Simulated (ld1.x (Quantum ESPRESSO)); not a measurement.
**Pseudopotential generation for F: TM, LDA (PW92)**

Task: generate the file, and judge it by its errors in other configurations, its logarithmic derivatives, its ghosts and its cutoff.

Method: ld1.x (Quantum ESPRESSO) 7.5, LDA (PW92), scalar-relativistic.

**1. The design**

Typed settings, in words:

- element: fluorine (F, Z = 9)
- type: norm-conserving Troullier–Martins (Kleinman–Bylander form)
- frozen core: [He]
- valence charge: 7
- reference configuration: 2s2 2p3 (charge +2)
- partial waves: 2p (bound): rc 1.00 bohr; 3d channel at 0.05 Ry: rc 0.80 bohr; 2s (bound): rc 0.75 bohr
- local potential: the s channel
- core correction: a·sin(br)/r model core inside 0.65 bohr

The outer shells as boxes (Hund's rule for the drawing; the calculation is spin-unpolarised):

```
[He] core
2s [↑↓]
2p [↑ ][↑ ][↑ ]
```

**2. The generation run**

F.in

```
 &input
   title='F', zed=9., rel=1, dft='PW', iswitch=3,
   config='[He] 2s2 2p3 3d-2',
   nld=3, rlderiv=1.10, eminld=-7.0, emaxld=5.0, deld=0.02
 /
 &inputp
   pseudotype=2, tm=.true., lloc=0,
   nlcc=.true., rcore=0.65,
   file_pseudopw='F.UPF', file_wfcaegen='ae.wfc', file_wfcncgen='nc.wfc', file_beta='beta', file_chi='chi'
 /
3
2P  2  1   3.00   0.00  1.00  1.00  0.0
3D  3  2  -2.00   0.05  0.80  0.80  0.0
2S  1  0   2.00   0.00  0.75  0.75  0.0
 &test
   configts(1)='2s2 2p3'
 /
```

On the command line:

```console
$ ld1.x < F.in > F.out
```

Output in F.out (without the banner and most projector matrices):

```text
     Program LD1 v.7.5
     --------------------------- All-electron run ----------------------------

     F
     scalar relativistic calculation

     atomic number is  9.00
     dft =PW   lsd =0 sic =0 latt =0  beta=0.20 tr2=1.0E-14
     Exchange-correlation= PW
                           (   1   4   0   0   0   0   0)
     mesh =1105 r(mesh) =  99.76081 a.u. xmin = -7.00 dx = 0.01250
     1 Ry =  13.60569312 eV, c = 137.03599908

     n l     nl                  e(Ry)          e(Ha)          e(eV)
     1 0     1S 1( 2.00)       -51.8720       -25.9360      -705.7545
     2 0     2S 1( 2.00)        -4.9695        -2.4848       -67.6138
     2 1     2P 1( 3.00)        -3.6103        -1.8051       -49.1204

     final scf error:  4.2E-15 reached in  21 iterations

     Etot =    -194.109079 Ry,     -97.054540 Ha,   -2640.988564 eV

     Ekin =     193.751031 Ry,      96.875515 Ha,    2636.117068 eV
     Encl =    -445.900232 Ry,    -222.950116 Ha,   -6066.781714 eV
     Eh   =      75.022809 Ry,      37.511405 Ha,    1020.737319 eV
     Exc  =     -16.982688 Ry,      -8.491344 Ha,    -231.061236 eV

     normalization and overlap integrals

     s(1S/1S) =  1.000000  <r> =   0.1771  <r2> =    0.0423  r(max) =   0.1154
     s(2S/2S) =  1.000000  <r> =   0.9224  <r2> =    1.0157  r(max) =   0.7336
     s(2P/2P) =  1.000000  <r> =   0.8955  <r2> =    1.0088  r(max) =   0.6474

     ------------------------ End of All-electron run ------------------------

     --------------------- Generating NC pseudopotential ---------------------

      Generating local pot.: lloc=0, matching radius rcloc =   0.7500

      Computing core charge for nlcc:

       r > 0.66 : true rho core
       r < 0.66 : rho core = a sin(br)/r    a=   0.20  b=   4.32

      Integrated core pseudo-charge :   0.03

      Wfc   2P  rcut= 1.003  Using Troullier-Martins method

      Wfc   3D  rcut= 0.801  Using Troullier-Martins method

     ------------------- End of pseudopotential generation -------------------

     [... the all-electron block is printed once more ...]


     Computing logarithmic derivative in   1.10136
     Computing logarithmic derivative in   1.10136
     Computing the partial wave expansion
       no projector for channel:   0
     R is outside the sphere for l=    1 j= 0.00
     R is outside the sphere for l=    2 j= 0.00

     ---------------------- Testing the pseudopotential ----------------------

     F
     scalar relativistic calculation

     atomic number is  9.00   valence charge is  7.00
     dft =PW   lsd =0 sic =0 latt =0  beta=0.20 tr2=1.0E-14
     mesh =1105 r(mesh) =  99.76081 xmin = -7.00 dx = 0.01250

     n l     nl             e AE (Ry)        e PS (Ry)    De AE-PS (Ry)
     1 0     2S   1( 2.00)       -4.96952       -4.96961        0.00009
     2 1     2P   1( 3.00)       -3.61028       -3.61031        0.00003

     eps = 1.6E-15  iter = 11

     Etot =    -194.109079 Ry,     -97.054540 Ha,   -2640.988564 eV
     Etotps =   -43.838506 Ry,     -21.919253 Ha,    -596.453253 eV

     Ekin =      29.449188 Ry,      14.724594 Ha,     400.676620 eV
     Encl =     -78.444102 Ry,     -39.222051 Ha,   -1067.286376 eV
     Ehrt =      25.034210 Ry,      12.517105 Ha,     340.607785 eV
     Ecxc =      -6.543947 Ry,      -3.271973 Ha,     -89.034931 eV
     (Ecc =      -0.018658 Ry,      -0.009329 Ha,      -0.253859 eV)
     Epseu=     -13.333856 Ry,      -6.666928 Ha,    -181.416351 eV

     ---------------------- End of pseudopotential test ----------------------
```

Wall time 0.83 s (1 thread of Neoverse-V2, shared host). (Generation and the later configuration tests together.)

Partial waves on a coarse radial grid (AE all-electron, PS pseudo):

| r (bohr) | 2p AE | 2p PS | 2s AE | 2s PS |
| --- | --- | --- | --- | --- |
| 0.050 | 0.0506 | 0.0230 | -0.4149 | 0.0636 |
| 0.100 | 0.1638 | 0.0898 | -0.4876 | 0.1294 |
| 0.150 | 0.3011 | 0.1936 | -0.3814 | 0.1996 |
| 0.200 | 0.4408 | 0.3243 | -0.1907 | 0.2764 |
| 0.250 | 0.5709 | 0.4689 | 0.0293 | 0.3615 |
| 0.300 | 0.6855 | 0.6142 | 0.2474 | 0.4559 |
| 0.350 | 0.7819 | 0.7475 | 0.4467 | 0.5588 |
| 0.400 | 0.8597 | 0.8596 | 0.6190 | 0.6669 |
| 0.450 | 0.9196 | 0.9449 | 0.7614 | 0.7742 |
| 0.500 | 0.9631 | 1.0023 | 0.8740 | 0.8730 |
| 0.550 | 0.9918 | 1.0342 | 0.9589 | 0.9556 |
| 0.600 | 1.0076 | 1.0452 | 1.0187 | 1.0170 |
| 0.650 | 1.0124 | 1.0408 | 1.0566 | 1.0562 |
| 0.700 | 1.0078 | 1.0263 | 1.0758 | 1.0758 |
| 0.750 | 0.9955 | 1.0055 | 1.0795 | 1.0795 |
| 0.800 | 0.9769 | 0.9812 | 1.0704 | 1.0704 |
| 0.850 | 0.9532 | 0.9546 | 1.0511 | 1.0511 |
| 0.900 | 0.9256 | 0.9258 | 1.0236 | 1.0236 |
| 0.950 | 0.8950 | 0.8950 | 0.9900 | 0.9900 |
| 1.000 | 0.8621 | 0.8621 | 0.9519 | 0.9519 |
| 1.050 | 0.8278 | 0.8278 | 0.9105 | 0.9105 |
| 1.100 | 0.7924 | 0.7924 | 0.8670 | 0.8670 |
| 1.150 | 0.7566 | 0.7566 | 0.8223 | 0.8223 |
| 1.200 | 0.7207 | 0.7207 | 0.7772 | 0.7772 |
| 1.250 | 0.6850 | 0.6850 | 0.7323 | 0.7323 |
| 1.300 | 0.6499 | 0.6499 | 0.6880 | 0.6880 |

(Part 1 of 2 ends here.)
